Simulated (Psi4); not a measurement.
# GaHClO (SMILES [O][GaH][Cl]) at UM06-L/def2-SVPD

What is the vertical doublet–quartet gap of GaHClO at UM06-L/def2-SVPD? 

The results are computed with Psi4 1.11.

## 1. The system as given

GaHClO has 4 atoms, charge 0, and is taken as a doublet. As SMILES, `[O][GaH][Cl]`. The coordinates come from a PBE0-D4/def2-TZVP relaxation.

Bond lengths: O1–Ga2 1.796 Å, Ga2–Cl3 2.128 Å, Ga2–H4 1.543 Å. Angles: O1–Ga2–Cl3 112.7°, O1–Ga2–H4 122.7°, Cl3–Ga2–H4 124.6°.

## 2. Energy and gradient at UM06-L/def2-SVPD

The input, clgaho.dat:

```
memory 2200 mb

molecule geom {
  0 2
  O
  Ga 1 R2
  Cl 2 R3 1 A3
  H 2 R4 1 A4 3 D4

  R2 = 1.796336
  R3 = 2.127988
  A3 = 112.71711
  R4 = 1.542936
  A4 = 122.68972
  D4 = 179.95921
  units angstrom
  symmetry c1
  no_reorient
  no_com
}

set basis def2-SVPD
set reference uks
set puream true
set e_convergence 1e-09
set d_convergence 1e-08
set scf_type pk
set dft_radial_points 99
set dft_spherical_points 590
set maxiter 100

energy_value, wavefunction = gradient('m06-l', return_wfn=True)
```

Launch:

```bash
psi4 -n 1 clgaho.dat clgaho.out
```

clgaho.out:

```text
[...]
  Running in c1 symmetry.
[...]
  Nuclear repulsion =  240.936490347664176
[...]
  Multiplicity = 2
[...]
  Nalpha       = 29
  Nbeta        = 28
[...]
    Number of basis functions: 96
[...]
   @UKS iter   1: -2457.97429506056733   -1.01082e+00   2.88196e-02 DIIS/ADIIS
[...]
   @UKS iter  18: -2460.37379851555306   -1.81899e-12   5.07490e-09 DIIS
[...]
   @S^2 Observed:                7.570259022E-01
[...]
    Orbital Energies [Eh]
    ---------------------
    Alpha Occupied:
       1A   -371.931783     2A   -101.148562     3A    -45.843511
       4A    -40.514249     5A    -40.510736     6A    -40.509644
       7A    -19.039439     8A     -9.415920     9A     -7.126099
      10A     -7.120133    11A     -7.119285    12A     -5.542617
      13A     -3.786847    14A     -3.779176    15A     -3.775476
      16A     -0.954647    17A     -0.825197    18A     -0.805403
      19A     -0.803258    20A     -0.802318    21A     -0.792095
      22A     -0.763092    23A     -0.445624    24A     -0.387470
      25A     -0.352026    26A     -0.335856    27A     -0.326462
      28A     -0.307833    29A     -0.300194
    Alpha Virtual:
[...]
  @UKS Final Energy: -2460.37379851555306
   => Energetics <=
    Nuclear Repulsion Energy =            240.9364903476641757
    One-Electron Energy =               -3903.1108123042058651
    Two-Electron Energy =                1314.0336844106191165
    DFT Exchange-Correlation Energy =    -112.2331609696306884
    Empirical Dispersion Energy =           0.0000000000000000
    VV10 Nonlocal Energy =                  0.0000000000000000
    Total Energy =                      -2460.3737985155530623
[...]
 Multipole Moments:
 ------------------------------------------------------------------------------------
     Multipole            Electronic (a.u.)      Nuclear  (a.u.)        Total (a.u.)
 ------------------------------------------------------------------------------------
 L = 1.  Multiply by 2.5417464519 to convert [e a0] to [Debye]
 Dipole X            :         -0.0012081            0.0009169           -0.0002912
 Dipole Y            :          1.2846983           -0.6152189            0.6694794
 Dipole Z            :          0.4629297            0.0658202            0.5287500
 Magnitude           :                                                    0.8530998
[...]
  -Total Gradient:
     Atom            X                  Y                   Z
    ------   -----------------  -----------------  -----------------
       1        0.000009500023     0.000267702332     0.007496429347
       2       -0.000028745835    -0.007210572944    -0.004570752125
       3        0.000007754105     0.007009174079    -0.002840790492
       4        0.000011693759     0.000106204531    -0.000079264909
[...]
```

Run time: 61 s. Hardware: 1 thread of Intel Xeon Platinum 8259CL at 2.50GHz (Skylake/Cascade Lake), shared host; peak memory 1 GiB.

## 3. The quartet: a single-point energy at UM06-L/def2-SVPD

The input, run.py:

```python
import numpy as np
from ase.calculators.psi4 import Psi4
from ase import Atoms

atoms = Atoms(['O', 'Ga', 'Cl', 'H'], positions=[
    [-1.739800, -0.117700, -0.212200],
    [0.030900, 0.144300, -0.061200],
    [1.050700, -1.557300, 0.708800],
    [0.713700, 1.470500, -0.455700],
])
calc = Psi4(atoms=atoms, method='m06-l', basis='def2-SVPD', memory='2200MB', num_threads=1, charge=0, multiplicity=4, label='calc', reference='uks')
calc.psi4.set_options({'puream': True, 'e_convergence': 1e-09, 'd_convergence': 1e-08, 'scf_type': 'pk', 'dft_radial_points': 99, 'dft_spherical_points': 590, 'maxiter': 100})
atoms.calc = calc

print(f'energy: {atoms.get_potential_energy():.6f} eV')
```

Launch:

```bash
python run.py
```

calc.dat:

```text
[...]
  Running in c1 symmetry.
[...]
  Nuclear repulsion =  240.936454910321658
[...]
  Multiplicity = 4
[...]
  Nalpha       = 30
  Nbeta        = 27
[...]
    Number of basis functions: 96
[...]
   @UKS iter   1: -2457.25811425831398   -2.94641e-01   2.96118e-02 ADIIS/DIIS
[...]
   @UKS iter  32: -2460.15522236782817   -5.91172e-12   7.26422e-09 DIIS
[...]
   @S^2 Observed:                3.761384667E+00
[...]
    Orbital Energies [Eh]
    ---------------------
    Alpha Occupied:
       1A   -371.925685     2A   -101.173270     3A    -45.838612
       4A    -40.507333     5A    -40.506765     6A    -40.506291
       7A    -19.140111     8A     -9.439461     9A     -7.151178
      10A     -7.143979    11A     -7.143214    12A     -5.536490
      13A     -3.776115    14A     -3.774247    15A     -3.772643
      16A     -1.046894    17A     -0.831840    18A     -0.802069
      19A     -0.796626    20A     -0.793902    21A     -0.791692
      22A     -0.773950    23A     -0.485628    24A     -0.462779
      25A     -0.431968    26A     -0.409407    27A     -0.366436
      28A     -0.329140    29A     -0.327327    30A     -0.101925
    Alpha Virtual:
[...]
  @UKS Final Energy: -2460.15522236782817
   => Energetics <=
    Nuclear Repulsion Energy =            240.9364549103216575
    One-Electron Energy =               -3902.0984539655387380
    Two-Electron Energy =                1313.1279075979534809
    DFT Exchange-Correlation Energy =    -112.1211309105646166
    Empirical Dispersion Energy =           0.0000000000000000
    VV10 Nonlocal Energy =                  0.0000000000000000
    Total Energy =                      -2460.1552223678281734
[...]
 Multipole Moments:
 ------------------------------------------------------------------------------------
     Multipole            Electronic (a.u.)      Nuclear  (a.u.)        Total (a.u.)
 ------------------------------------------------------------------------------------
 L = 1.  Multiply by 2.5417464519 to convert [e a0] to [Debye]
 Dipole X            :         -0.3319661            0.1307370           -0.2012291
 Dipole Y            :          0.7997833           -0.5616012            0.2381821
 Dipole Z            :         -0.3443894            0.2243643           -0.1200251
 Magnitude           :                                                    0.3341106
[...]
```

The script printed:

```text
energy: -66944.233436 eV
```

Run time: 88 s. Hardware: 1 thread of Intel Xeon Platinum 8259CL at 2.50GHz (Skylake/Cascade Lake), shared host; peak memory 1.1 GiB.

## 4. Summary of results

At UM06-L/def2-SVPD:

```
                                        quantity           value
                           doublet: total energy  -2460.37380 Eh
                          doublet: dipole moment          2.17 D
     doublet: HOMO energy (highest over α and β)        -7.69 eV
      doublet: LUMO energy (lowest over α and β)        -5.45 eV
                                   doublet: ⟨S²⟩           0.757
               doublet: largest force on an atom      0.439 eV/Å
                           quartet: total energy  -2460.15522 Eh
                          quartet: dipole moment          0.85 D
     quartet: HOMO energy (highest over α and β)        -2.77 eV
                                   quartet: ⟨S²⟩           3.761
vertical energy of the quartet above the doublet        5.948 eV
```

At this shape the quartet lies 5.95 eV (137 kcal/mol) above the doublet. The largest force (doublet) is 0.44 eV/Å: the shape isn't a stationary point for this species at this level.
